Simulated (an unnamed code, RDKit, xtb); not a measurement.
# C4H7BF2O: ranking a sample of isomers, part 2 of 2

Which of a sample of isomers of C4H7BF2O is the most stable in the gas at 298.15 K, and what are its properties? The sample is small against all isomers, and the most stable one of this formula need not be in it.

xtb, the unnamed code and PySCF; isolated molecules.

### 6 Ranking at PBE0-D3(BJ)/def2-SVP

| label | spin | r2SCAN-D4/def2-SVP (kcal/mol) | PBE0-D3(BJ)/def2-SVP, relaxed (kcal/mol) | time |
| --- | --- | --- | --- | --- |
| c382a | singlet | 0.0 | 0.0 | 2.3 min |
| c729c | singlet | 8.2 | 8.9 | 44 s |
| c345b | singlet | 11.8 | 9.7 | 82 s |
| c046d | singlet | 10.6 | 12.1 | 3.5 min |
| c772c | singlet | 11.9 | 14.5 | 35 s |
| c013a | singlet | 16.3 | 18.5 | 83 s |

c382a: Bond lengths: C1–C2 1.539 Å, C2–C3 1.525 Å, C1–C4 1.532 Å, C1–B5 1.561 Å, B5–F6 1.321 Å, B5–F7 1.323 Å, C3–O8 1.410 Å, C4–O8 1.410 Å, C1–H9 1.102 Å, C2–H10 1.102 Å, C2–H11 1.100 Å, C3–H12 1.103 Å, C3–H13 1.107 Å, C4–H14 1.102 Å, C4–H15 1.107 Å. Some angles: C1–C2–C3 101.5°, C2–C1–C4 99.8°, C2–C1–B5 112.6°, C4–C1–B5 115.0°, C2–C3–O8 106.2°, C1–C4–O8 106.3°, C1–B5–F6 122.8°, C1–B5–F7 121.0°, F6–B5–F7 116.2°, C3–O8–C4 110.6°.

c729c: Bond lengths: C1–C2 1.511 Å, C2–C3 1.526 Å, C2–C4 1.544 Å, C3–C4 1.472 Å, C2–B5 1.539 Å, B5–F6 1.324 Å, B5–F7 1.328 Å, C4–O8 1.379 Å, C1–H9 1.099 Å, C1–H10 1.101 Å, C1–H11 1.101 Å, C3–H12 1.094 Å, C3–H13 1.093 Å, C4–H14 1.098 Å, O8–H15 0.963 Å. Some angles: C1–C2–C3 118.4°, C1–C2–C4 117.7°, C1–C2–B5 118.4°, C3–C2–C4 57.3°, C3–C2–B5 116.4°, C4–C2–B5 114.0°, C2–C3–C4 62.0°, C2–C4–C3 60.7°, C2–C4–O8 118.9°, C3–C4–O8 116.7°.

c345b: Bond lengths: C1–C2 1.538 Å, C2–C3 1.555 Å, C1–C4 1.538 Å, C3–C4 1.555 Å, C3–B5 1.556 Å, B5–F6 1.325 Å, B5–F7 1.322 Å, C1–O8 1.385 Å, O8–H9 0.964 Å, C1–H10 1.102 Å, C2–H11 1.100 Å, C2–H12 1.103 Å, C3–H13 1.100 Å, C4–H14 1.103 Å, C4–H15 1.100 Å. Some angles: C1–C2–C3 88.1°, C2–C1–C4 88.5°, C2–C1–O8 120.8°, C4–C1–O8 120.8°, C2–C3–C4 87.3°, C2–C3–B5 117.3°, C4–C3–B5 117.4°, C1–C4–C3 88.1°, C3–B5–F6 120.4°, C3–B5–F7 123.6°.

c046d: Bond lengths: C1–C2 1.340 Å, C2–C3 1.496 Å, C3–B5 1.570 Å, B5–F6 1.320 Å, B5–F7 1.321 Å, C2–O8 1.354 Å, C4–O8 1.401 Å, C1–H9 1.090 Å, C1–H10 1.090 Å, C3–H11 1.101 Å, C3–H12 1.102 Å, C4–H13 1.097 Å, C4–H14 1.104 Å, C4–H15 1.104 Å. Some angles: C1–C2–C3 125.6°, C1–C2–O8 125.5°, C3–C2–O8 108.9°, C2–C3–B5 110.8°, C3–B5–F6 121.6°, C3–B5–F7 121.9°, F6–B5–F7 116.4°, C2–O8–C4 118.4°, C2–C1–H9 119.4°, C2–C1–H10 123.0°.

### 7 Harmonic analysis of the finalists

The lowest few in one piece go on as finalists (c046d, c772c, c013a drop out). In this search the thermal terms come from GFN2-xTB at its own nearest minimum. The first, c382a:

File start.xyz:

```xyz
15
c382a
C     -0.914975    -0.298690     0.058858
C     -0.401567    -0.011902     1.480744
C      1.032060    -0.525459     1.396338
C      0.345015     0.036032    -0.745477
B     -2.175605     0.547669    -0.305179
F     -3.353495     0.005344    -0.559068
F     -2.117593     1.868400    -0.353717
O      1.440593    -0.335637     0.060555
H     -1.138074    -1.374120    -0.034290
H     -0.411919     1.072877     1.676380
H     -0.991056    -0.504824     2.267336
H      1.714518     0.014311     2.073815
H      1.082221    -1.600400     1.655944
H      0.394747    -0.511615    -1.700511
H      0.388919     1.118964    -0.973203
```

The run is started by

```
$ xtb start.xyz --gfn 2 --ohess tight
```

Standard output, cut to the lines that bear on the results:

```text
[...]
         ::                     SUMMARY                     ::
         :::::::::::::::::::::::::::::::::::::::::::::::::::::
         :: total energy             -26.994668490275 Eh    ::
         :: gradient norm              0.000406403164 Eh/a0 ::
         :: HOMO-LUMO gap              4.294439042575 eV    ::
         ::.................................................::
         :: SCC energy               -27.204538126797 Eh    ::
         :: -> isotropic ES            0.069843788483 Eh    ::
         :: -> anisotropic ES          0.002147801209 Eh    ::
         :: -> anisotropic XC         -0.001969832317 Eh    ::
         :: -> dispersion             -0.009094409685 Eh    ::
         :: repulsion energy           0.209869636521 Eh    ::
         :: add. restraining           0.000000000000 Eh    ::
         :: total charge              -0.000000000000 e     ::
         :::::::::::::::::::::::::::::::::::::::::::::::::::::
[...]
          | TOTAL ENERGY              -26.994668490278 Eh   |
          | TOTAL ENTHALPY            -26.872407041835 Eh   |
          | TOTAL FREE ENERGY         -26.915058519848 Eh   |
          | GRADIENT NORM               0.000406400258 Eh/α |
[...]
```

### 8 Thermal terms of the finalists

As xtb prints them, at 298.15 K, with its own treatment of low modes:

| label | SMILES | spin | lowest mode (cm⁻¹) | zero-point (kcal/mol) | G − E (kcal/mol) |
| --- | --- | --- | --- | --- | --- |
| c382a | FB(F)[C@@H]1CCOC1 | singlet | 17 | 71.1 | 50.0 |
| c729c | C[C@@]1(B(F)F)C[C@H]1O | singlet | 54 | 69.4 | 48.3 |
| c345b | O[C@H]1C[C@@H](B(F)F)C1 | singlet | 17 | 70.5 | 49.5 |

### 9 Energies at the top level

Single points at CCSD(T)/def2-SVP + MP2/def2-TZVPP - MP2/def2-SVP on the refined geometries decide the order.

c382a, CCSD(T)/def2-SVP:

File input.yaml:

```yaml
crystal:
  periodic: [false, false, false]
  atoms:
    - {symbol: C, position_ang: [-0.914975, -0.298690, 0.058858]}
    - {symbol: C, position_ang: [-0.401567, -0.011902, 1.480744]}
    - {symbol: C, position_ang: [1.032060, -0.525459, 1.396338]}
    - {symbol: C, position_ang: [0.345015, 0.036032, -0.745477]}
    - {symbol: B, position_ang: [-2.175605, 0.547669, -0.305179]}
    - {symbol: F, position_ang: [-3.353495, 0.005344, -0.559068]}
    - {symbol: F, position_ang: [-2.117593, 1.868400, -0.353717]}
    - {symbol: O, position_ang: [1.440593, -0.335637, 0.060555]}
    - {symbol: H, position_ang: [-1.138074, -1.374120, -0.034290]}
    - {symbol: H, position_ang: [-0.411919, 1.072877, 1.676380]}
    - {symbol: H, position_ang: [-0.991056, -0.504824, 2.267336]}
    - {symbol: H, position_ang: [1.714518, 0.014311, 2.073815]}
    - {symbol: H, position_ang: [1.082221, -1.600400, 1.655944]}
    - {symbol: H, position_ang: [0.394747, -0.511615, -1.700511]}
    - {symbol: H, position_ang: [0.388919, 1.118964, -0.973203]}
basis:
  gaussian: {orbitals: def2-SVP}
correlation: {method: ccsd_t, frozen_orbitals: {B: 1, F: 1, C: 1, O: 1, H: 0}}
```

The run is started by

```
$ dft run input.yaml --threads 4 --pin off --max-ram 7830MiB --events-out events.jsonl --progress --plain --runs-dir runs
```

Standard output, cut to the lines that bear on the results:

```text
Warning: RAYON_NUM_THREADS=4 ignored (pool sized by the plan → 4); use --threads N
Functional definition: HF
  name "HF"
[...]
1471 factors; integrals over basis functions are off by at most 1.2e-3 eV
[...]
mean field -12347.03115002 eV, -453.7450256448 hartree, gradient 1.4e-6 eV, S^2 0.000000; 0 other end points of the search recorded, 0 dependent functions left out
8 core orbitals not correlated: weight in the atoms' cores, before any rotation towards them, 1.000 or more for the frozen orbitals, at most 0.000 for the correlated occupied ones
reference -12347.03115002 eV, -453.7450256448 hartree; 23, 23 occupied and 116, 116 virtual orbitals, 1471 factors
second order -32.02876518 eV of doubles, -0.00000000 eV of singles
cycle   1  -32.61946017 eV  change   -5.9e-1 eV  update   1.2e-1
[...]
cycle   9  -33.51888128 eV  change    1.4e-5 eV  update   2.5e-5
perturbative correction -0.88903198 eV, -0.0326713227 hartree
Total energy: -12381.43906328 eV, -455.0094931347 hartree
```

Wall time 73 s (4 threads of Arm Neoverse N1, shared host); peak memory 1.5 GiB.

### 10 c382a at MP2/def2-TZVPP

Edit input.yaml of step 9 so:

```diff
@@ -19,3 +19,6 @@
 basis:
-  gaussian: {orbitals: def2-SVP}
-correlation: {method: ccsd_t, frozen_orbitals: {B: 1, F: 1, C: 1, O: 1, H: 0}}
+  gaussian:
+    orbitals: def2-TZVPP
+correlation:
+  method: mp2
+  frozen_orbitals: {B: 1, F: 1, C: 1, O: 1, H: 0}
```

The run is started by

```
$ dft run input.yaml --threads 4 --pin off --max-ram 7830MiB --events-out events.jsonl --progress --plain --runs-dir runs
```

Standard output, cut to the lines that bear on the results:

```text
Warning: RAYON_NUM_THREADS=4 ignored (pool sized by the plan → 4); use --threads N
Functional definition: HF
  name "HF"
[...]
2128 factors; integrals over basis functions are off by at most 1.4e-3 eV
[...]
mean field -12361.69568630 eV, -454.2839374132 hartree, gradient 1.5e-6 eV, S^2 0.000000; 0 other end points of the search recorded, 0 dependent functions left out
8 core orbitals not correlated: weight in the atoms' cores, before any rotation towards them, 1.000 or more for the frozen orbitals, at most 0.000 for the correlated occupied ones
reference -12361.69568630 eV, -454.2839374132 hartree; 23, 23 occupied and 315, 315 virtual orbitals, 2128 factors
second order -40.60592909 eV of doubles, -0.00000000 eV of singles
Total energy: -12402.30161538 eV, -455.7761777834 hartree
```

Wall time 15 s (4 threads of Arm Neoverse N1, shared host); peak memory 1.3 GiB.

### 11 c729c at CCSD(T)/def2-SVP

File input.yaml:

```yaml
crystal:
  periodic: [false, false, false]
  atoms:
    - {symbol: C, position_ang: [-0.352159, 0.246941, 0.451615]}
    - {symbol: C, position_ang: [0.462796, 0.648237, -0.755617]}
    - {symbol: C, position_ang: [0.469839, -0.278094, -1.967974]}
    - {symbol: C, position_ang: [-0.296840, 0.974996, -2.059162]}
    - {symbol: B, position_ang: [1.727095, 1.498510, -0.536401]}
    - {symbol: F, position_ang: [2.085618, 1.946940, 0.656596]}
    - {symbol: F, position_ang: [2.506318, 1.849245, -1.552797]}
    - {symbol: O, position_ang: [-1.670732, 0.861863, -2.075349]}
    - {symbol: H, position_ang: [-1.311065, -0.195680, 0.147115]}
    - {symbol: H, position_ang: [-0.567692, 1.114116, 1.095255]}
    - {symbol: H, position_ang: [0.185994, -0.490303, 1.066848]}
    - {symbol: H, position_ang: [-0.124252, -1.190348, -1.864539]}
    - {symbol: H, position_ang: [1.389961, -0.382168, -2.547851]}
    - {symbol: H, position_ang: [0.117509, 1.781564, -2.678979]}
    - {symbol: H, position_ang: [-2.045567, 1.681613, -1.735225]}
basis:
  gaussian:
    orbitals: def2-SVP
correlation:
  method: ccsd_t
  frozen_orbitals: {B: 1, F: 1, C: 1, O: 1, H: 0}
```

The run is started by

```
$ dft run input.yaml --threads 4 --pin off --max-ram 7830MiB --events-out events.jsonl --progress --plain --runs-dir runs
```

Standard output, cut to the lines that bear on the results:

```text
Warning: RAYON_NUM_THREADS=4 ignored (pool sized by the plan → 4); use --threads N
Functional definition: HF
  name "HF"
[...]
1471 factors; integrals over basis functions are off by at most 1.2e-3 eV
[...]
mean field -12346.53536093 eV, -453.7268057319 hartree, gradient 1.3e-6 eV, S^2 0.000000; 0 other end points of the search recorded, 0 dependent functions left out
8 core orbitals not correlated: weight in the atoms' cores, before any rotation towards them, 1.000 or more for the frozen orbitals, at most 0.000 for the correlated occupied ones
reference -12346.53536093 eV, -453.7268057319 hartree; 23, 23 occupied and 116, 116 virtual orbitals, 1471 factors
second order -32.23255929 eV of doubles, -0.00000000 eV of singles
cycle   1  -32.74279422 eV  change   -5.1e-1 eV  update   1.2e-1
[...]
cycle   9  -33.62401175 eV  change    1.3e-5 eV  update   2.2e-5
perturbative correction -0.90353757 eV, -0.0332043933 hartree
Total energy: -12381.06291025 eV, -454.9956697659 hartree
```

Run time: 72 s. Hardware: 4 threads of Arm Neoverse N1, shared host; peak memory 1.5 GiB.

### 12 Free energies and the winner

Energies in kcal/mol from c382a; G adds the thermal terms to the CCSD(T)/def2-SVP + MP2/def2-TZVPP - MP2/def2-SVP energy. The columns left of the relaxed level are at the tight-binding geometries.

| label | SMILES | spin | GFN2-xTB | HF/STO-3G | r2SCAN-D4/def2-SVP | PBE0-D3(BJ)/def2-SVP | HF/def2-SVP | MP2/def2-SVP | CCSD(T)/def2-SVP + MP2/def2-TZVPP - MP2/def2-SVP | G | share at equilibrium | T1 |
| --- | --- | --- | --- | --- | --- | --- | --- | --- | --- | --- | --- | --- |
| c382a | FB(F)[C@@H]1CCOC1 | singlet | 0.0 | 0.0 | 0.0 | 0.0 | 0.0 | 0.0 | 0.0 | 0.0 | 100.0 % | 0.012 |
| c729c | C[C@@]1(B(F)F)C[C@H]1O | singlet | 14.4 | 41.7 | 8.2 | 8.9 | 11.4 | 6.7 | 10.0 | 8.3 | < 0.1 % | 0.011 |
| c345b | O[C@H]1C[C@@H](B(F)F)C1 | singlet | 9.9 | 26.6 | 11.8 | 9.7 | 12.2 | 8.8 | 8.8 | 8.3 | < 0.1 % | 0.011 |

Lowest found: c382a, `FB(F)[C@@H]1CCOC1`, a singlet. Bond lengths: C1–C2 1.539 Å, C2–C3 1.525 Å, C1–C4 1.532 Å, C1–B5 1.561 Å, B5–F6 1.321 Å, B5–F7 1.323 Å, C3–O8 1.410 Å, C4–O8 1.410 Å, C1–H9 1.102 Å, C2–H10 1.102 Å, C2–H11 1.100 Å, C3–H12 1.103 Å, C3–H13 1.107 Å, C4–H14 1.102 Å, C4–H15 1.107 Å. Some angles: C1–C2–C3 101.5°, C2–C1–C4 99.8°, C2–C1–B5 112.6°, C4–C1–B5 115.0°, C2–C3–O8 106.2°, C1–C4–O8 106.3°, C1–B5–F6 122.8°, C1–B5–F7 121.0°, F6–B5–F7 116.2°, C3–O8–C4 110.6°.

```xyz
15

C    -0.9150   -0.2987    0.0589
C    -0.4016   -0.0119    1.4807
C     1.0321   -0.5255    1.3963
C     0.3450    0.0360   -0.7455
B    -2.1756    0.5477   -0.3052
F    -3.3535    0.0053   -0.5591
F    -2.1176    1.8684   -0.3537
O     1.4406   -0.3356    0.0606
H    -1.1381   -1.3741   -0.0343
H    -0.4119    1.0729    1.6764
H    -0.9911   -0.5048    2.2673
H     1.7145    0.0143    2.0738
H     1.0822   -1.6004    1.6559
H     0.3947   -0.5116   -1.7005
H     0.3889    1.1190   -0.9732
```

### 13 What came out

What follows sums up all 2 parts.

| quantity | value |
| --- | --- |
| lowest structure found | FB(F)[C@@H]1CCOC1, singlet |
| next finalist | C[C@@]1(B(F)F)C[C@H]1O, singlet, 8.3 kcal/mol higher in G |
| share at equilibrium, among the finalists | 100.0 % |
| funnel | 43 starts, 34 minima at GFN2-xTB, 18 screening runs, 6 relaxed, 3 ranked |

What this shows: `FB(F)[C@@H]1CCOC1` comes out lowest. The margin of 8.3 kcal/mol over the next finalist is beyond the usual error of the last level; it says nothing of structures that weren't ranked. GFN2-xTB, HF/STO-3G, r2SCAN-D4/def2-SVP, PBE0-D3(BJ)/def2-SVP, HF/def2-SVP and MP2/def2-SVP already put its bonding pattern lowest among the structures in one piece. 8 minima inside the window were never screened. Lowest found is not proven lowest: the search is finite, and each finalist counts with one conformer. Only 14 drawn patterns were tried, so whole families of isomers are missing, and the result ranks this sample alone.
